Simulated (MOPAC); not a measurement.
# C2H6BFO2 (SMILES CB(O)OCF): MNDO

What is the adiabatic ionisation energy of C2H6BFO2 at MNDO? 

The results are computed with MOPAC 23.2.5.

5 further runs of the same task are left out: 1 that didn't finish, 4 set aside as unsound or not needed.

## 1. The molecule

C2H6BFO2 has 12 atoms, charge 0, and is taken as a singlet. As SMILES, `CB(O)OCF`. All atoms were displaced at random from a relaxed shape. The run starts from this shape.

Bond lengths: C1–B2 1.587 Å, B2–O3 1.320 Å, B2–O4 1.377 Å, O4–C5 1.398 Å, C5–F6 1.378 Å, C1–H7 1.088 Å, C1–H8 1.080 Å, C1–H9 1.096 Å, O3–H10 0.964 Å, C5–H11 1.067 Å, C5–H12 1.121 Å. Some angles: C1–B2–O3 119.7°, C1–B2–O4 123.3°, O3–B2–O4 117.0°, B2–O4–C5 122.9°, O4–C5–F6 110.0°, B2–C1–H7 110.4°, B2–C1–H8 112.3°, B2–C1–H9 111.5°, B2–O3–H10 112.0°, O4–C5–H11 108.6°.

## 2. A structure relaxation at MNDO

File mol.mop:

```
MNDO MULLIK GRADIENTS DISP EF GNORM=0.01 CYCLES=300 THREADS=1 AUX(PRECISION=6)
C2H6BFO2 optimise

C     -0.643661 1    -1.204488 1    -0.550728 1
B     -0.491175 1    -0.243029 1     0.703241 1
O     -1.241039 1    -0.437959 1     1.771348 1
O      0.391773 1     0.812458 1     0.744001 1
C      1.185592 1     1.180152 1    -0.346721 1
F      0.438109 1     1.902610 1    -1.251395 1
H     -1.455668 1    -1.910456 1    -0.391754 1
H     -0.828430 1    -0.659641 1    -1.465301 1
H      0.270713 1    -1.783147 1    -0.726134 1
H     -1.079874 1     0.225304 1     2.452767 1
H      2.006459 1     1.760659 1     0.010244 1
H      1.537043 1     0.284293 1    -0.920732 1
```

On the command line:

```
$ mopac mol.mop
```

mol.out:

```text
MOPAC v23.2.5
MNDO CALCULATION RESULTS
[...]
 *  GNORM      - EXIT WHEN GRADIENT NORM DROPS BELOW 0.010
[...]
           Empirical Formula: C2 H6 O2 B F  =    12 atoms
      MOLECULAR POINT GROUP   :   C1
[...]
 CYCLE:     1 TIME:   0.008 TIME LEFT:  2.00D  GRAD.:   139.843 HEAT: -207.8474
[...]
 CYCLE:    81 TIME:   0.000 TIME LEFT:  2.00D  GRAD.:     0.024 HEAT: -216.5302
[...]
     SCF FIELD WAS ACHIEVED
[...]
                              SUM =       -216.53021 KCAL/MOL = FINAL HEAT OF FORMATION
          TOTAL ENERGY            =      -1538.81147 EV
          ELECTRONIC ENERGY       =      -4687.42815 EV
          CORE-CORE REPULSION     =       3148.61668 EV
          COSMO AREA              =        124.96 SQUARE ANGSTROMS
          COSMO VOLUME            =        110.66 CUBIC ANGSTROMS
          GRADIENT NORM           =          0.02382          =       0.00687 PER ATOM
          IONIZATION POTENTIAL    =         12.006212 EV
          HOMO LUMO ENERGIES (EV) =        -12.006  2.084
          NO. OF FILLED LEVELS    =         18
          MOLECULAR WEIGHT        =         91.8766         POINT GROUP:  C1
[...]
                             CARTESIAN COORDINATES
   1    C       -0.703017699    -1.382231744    -0.494625587
   2    B       -0.517185723    -0.296898405     0.634467950
   3    O       -1.224281935    -0.395531268     1.787978158
   4    O        0.330366617     0.796271292     0.603959108
   5    C        1.208089548     1.229876070    -0.391142081
   6    F        0.552363866     2.135889635    -1.151105719
   7    H       -1.486943232    -2.119583341    -0.232664537
   8    H       -0.995021977    -0.904348513    -1.451985169
   9    H        0.244758617    -1.937511872    -0.652651256
  10    H       -1.113563139     0.265359765     2.455099411
  11    H        2.088580849     1.716728851     0.122053431
  12    H        1.606700051     0.397363874    -1.039575392
[...]
              NET ATOMIC CHARGES AND DIPOLE CONTRIBUTIONS
  ATOM NO.   TYPE          CHARGE      No. of ELECS.   s-Pop       p-Pop
    1          C           0.046780        3.9532     1.20753     2.74569
    2          B           0.116184        2.8838     1.12625     1.75756
    3          O          -0.243140        6.2431     1.75831     4.48483
    4          O          -0.362640        6.3626     1.76131     4.60133
    5          C           0.426649        3.5734     1.20025     2.37310
    6          F          -0.247975        7.2480     1.88994     5.35804
    7          H           0.014811        0.9852     0.98519
    8          H           0.005786        0.9942     0.99421
    9          H           0.000614        0.9994     0.99939
   10          H           0.213531        0.7865     0.78647
   11          H           0.025911        0.9741     0.97409
   12          H           0.003490        0.9965     0.99651
 DIPOLE           X         Y         Z       TOTAL
 POINT-CHG.     1.238    -1.114     0.129     1.670
 HYBRID         0.439     0.450     0.120     0.640
 SUM            1.677    -0.665     0.249     1.821
[...]
 * JOB ENDED NORMALLY *
[...]
```

It took 0.36 s on 1 thread of AMD EPYC 7R43 (Zen 3), shared host.

The path in brief:

```tsv
step	energy from the first frame kept (eV)	largest force (eV/Å)
0	0.0000	2.9533
4	-0.2600	0.8378
8	-0.3056	0.6903
12	-0.3212	1.1007
16	-0.3546	0.2830
20	-0.3742	0.0743
24	-0.3751	0.0150
28	-0.3754	0.0155
32	-0.3755	0.0121
36	-0.3758	0.0105
40	-0.3760	0.0120
44	-0.3762	0.0198
48	-0.3764	0.0122
52	-0.3765	0.0011
56	-0.3765	0.0013
60	-0.3763	0.0498
64	-0.3765	0.0019
68	-0.3765	0.0015
72	-0.3765	0.0006
76	-0.3765	0.0006
80	-0.3765	0.0006
```

After the run. Bond lengths: C1–B2 1.577 Å, B2–O3 1.357 Å, B2–O4 1.384 Å, O4–C5 1.396 Å, C5–F6 1.352 Å, C1–H7 1.108 Å, C1–H8 1.109 Å, C1–H9 1.110 Å, O3–H10 0.946 Å, C5–H11 1.129 Å, C5–H12 1.128 Å. Some angles: C1–B2–O3 119.8°, C1–B2–O4 126.9°, O3–B2–O4 113.3°, B2–O4–C5 130.3°, O4–C5–F6 107.7°, B2–C1–H7 111.9°, B2–C1–H8 110.6°, B2–C1–H9 110.2°, B2–O3–H10 119.2°, O4–C5–H11 107.5°.

## 3. The doublet cation: a structure relaxation at MNDO

File run.mop:

```
GNORM=0.05 CYCLES=300 DISP CHARGE=1 MNDO AUX(PRECISION=6) THREADS=1


C     -0.703018 1    -1.382232 1    -0.494626 1
B     -0.517186 1    -0.296898 1     0.634468 1
O     -1.224282 1    -0.395531 1     1.787978 1
O      0.330367 1     0.796271 1     0.603959 1
C      1.208090 1     1.229876 1    -0.391142 1
F      0.552364 1     2.135890 1    -1.151106 1
H     -1.486943 1    -2.119583 1    -0.232665 1
H     -0.995022 1    -0.904349 1    -1.451985 1
H      0.244759 1    -1.937512 1    -0.652651 1
H     -1.113563 1     0.265360 1     2.455099 1
H      2.088581 1     1.716729 1     0.122053 1
H      1.606700 1     0.397364 1    -1.039575 1
```

On the command line:

```
$ mopac run.mop
```

run.out:

```text
MOPAC v23.2.5
MNDO CALCULATION RESULTS
[...]
 *  GNORM      - EXIT WHEN GRADIENT NORM DROPS BELOW 0.050
[...]
           Empirical Formula: C2 H6 O2 B F  =    12 atoms
      MOLECULAR POINT GROUP   :   C1
[...]
 CYCLE:     1 TIME:   0.016 TIME LEFT:  2.00D  GRAD.:   164.869 HEAT:  49.58460
[...]
 CYCLE:   136 TIME:   0.000 TIME LEFT:  2.00D  GRAD.:     0.047 HEAT:  31.99866
[...]
     SCF FIELD WAS ACHIEVED
[...]
                              SUM =         31.99866 KCAL/MOL = FINAL HEAT OF FORMATION
          TOTAL ENERGY            =      -1528.03424 EV
          ELECTRONIC ENERGY       =      -4665.98831 EV
          CORE-CORE REPULSION     =       3137.95407 EV
          COSMO AREA              =        127.14 SQUARE ANGSTROMS
          COSMO VOLUME            =        111.95 CUBIC ANGSTROMS
          GRADIENT NORM           =          0.04746          =       0.01370 PER ATOM
          IONIZATION POTENTIAL    =         18.150059 EV
          ALPHA SOMO LUMO (EV)    =        -18.176 -5.070
          BETA  SOMO LUMO (EV)    =        -18.150 -9.338
          NO. OF ALPHA ELECTRONS  =         18
          NO. OF BETA  ELECTRONS  =         17
          MOLECULAR WEIGHT        =         91.8766         POINT GROUP:  C1
[...]
                             CARTESIAN COORDINATES
   1    C       -0.829959696    -1.518214799    -0.464717520
   2    B       -0.559805940    -0.357758352     0.581309263
   3    O       -1.318928876    -0.060704094     1.610256659
   4    O        0.690955127     0.381741300     0.432766171
   5    C        1.325159060     1.371215164    -0.314744556
   6    F        0.411558347     2.096542955    -0.963600967
   7    H       -0.865152676    -2.467811503     0.109110769
   8    H       -1.817782722    -1.309813887    -0.926827467
   9    H       -0.062608313    -1.595418490    -1.255502563
  10    H       -1.187591310     0.619166473     2.256098357
  11    H        1.943054240     1.991814155     0.418204976
  12    H        2.060005720     0.849278473    -1.017614246
[...]
              NET ATOMIC CHARGES AND DIPOLE CONTRIBUTIONS
  ATOM NO.   TYPE          CHARGE      No. of ELECS.   s-Pop       p-Pop
    1          C           0.079666        3.9203     1.21678     2.70355
    2          B           0.176321        2.8237     1.18062     1.64306
    3          O          -0.180911        6.1809     1.72367     4.45724
    4          O          -0.035857        6.0359     1.78111     4.25475
    5          C           0.361712        3.6383     1.22887     2.40942
    6          F          -0.181914        7.1819     1.88805     5.29387
    7          H           0.073060        0.9269     0.92694
    8          H           0.072133        0.9279     0.92787
    9          H           0.031899        0.9681     0.96810
   10          H           0.281686        0.7183     0.71831
   11          H           0.159448        0.8406     0.84055
   12          H           0.162759        0.8372     0.83724
 DIPOLE           X         Y         Z       TOTAL
 POINT-CHG.     2.845    -0.839     0.669     3.041
 HYBRID         0.425     0.934     0.561     1.170
 SUM            3.270     0.095     1.230     3.495
[...]
                    (S**2)  =    0.756172
[...]
 * JOB ENDED NORMALLY *
[...]
```

Run time: 0.77 s. Hardware: 1 thread of AMD EPYC 7R43 (Zen 3), shared host.

Steps, from the record of the run:

```tsv
step	energy from the first frame kept (eV)	largest force (eV/Å)
0	0.0000	4.9571
6	-0.5273	0.8774
12	-0.5974	0.2422
18	-0.6910	0.3610
24	-0.7374	0.1415
30	-0.7507	0.0418
36	-0.7513	0.0295
42	-0.7519	0.0149
48	-0.7522	0.0668
54	-0.7527	0.0196
60	-0.7528	0.0052
66	-0.7528	0.0121
72	-0.7532	0.0071
78	-0.7532	0.0044
84	-0.7534	0.1907
90	-0.7552	0.1271
96	-0.7581	0.0556
102	-0.7604	0.0570
108	-0.7618	0.0418
114	-0.7624	0.0085
120	-0.7625	0.0152
126	-0.7626	0.0282
132	-0.7626	0.0027
135	-0.7626	0.0014
```

After the run. Bond lengths: C1–B2 1.586 Å, B2–O3 1.313 Å, B2–O4 1.461 Å, O4–C5 1.393 Å, C5–F6 1.335 Å, C1–H7 1.110 Å, C1–H8 1.110 Å, C1–H9 1.105 Å, O3–H10 0.947 Å, C5–H11 1.142 Å, C5–H12 1.143 Å. Some angles: C1–B2–O3 125.7°, C1–B2–O4 116.7°, O3–B2–O4 117.4°, B2–O4–C5 143.5°, O4–C5–F6 109.6°, B2–C1–H7 106.9°, B2–C1–H8 106.8°, B2–C1–H9 113.9°, B2–O3–H10 128.1°, O4–C5–H11 106.7°.

## 4. Results

Level: MNDO.

| quantity | value |
| --- | --- |
| run 1, MNDO: total energy at the end | -56.55028 Eh |
| run 1, MNDO: dipole moment | 1.82 D |
| run 1, MNDO: HOMO energy | -12.01 eV |
| run 1, MNDO: LUMO energy | 2.08 eV |
| run 1, MNDO: HOMO–LUMO gap | 14.09 eV |
| run 1, MNDO: heat of formation | -216.5 kcal/mol |
| doublet cation: total energy at the end | -56.15422 Eh |
| doublet cation: HOMO energy (over α and β) | -18.15 eV |
| doublet cation: LUMO energy (over α and β) | -9.34 eV |
| doublet cation: heat of formation | 32.0 kcal/mol |
| doublet cation: ⟨S²⟩ | 0.756 |
| adiabatic ionisation energy (to the doublet cation, no zero-point term) | 10.777 eV |

The adiabatic ionisation energy (to the doublet cation, no zero-point term) is 10.78 eV (1040 kJ/mol). The optimisation (run 1, MNDO) took 80 steps and changed the energy by -0.377 eV. Mulliken charges (run 1, MNDO) run from -0.46 on O4 to +0.43 on C5. The optimisation (doublet cation) took 135 steps and changed the energy by -0.763 eV.
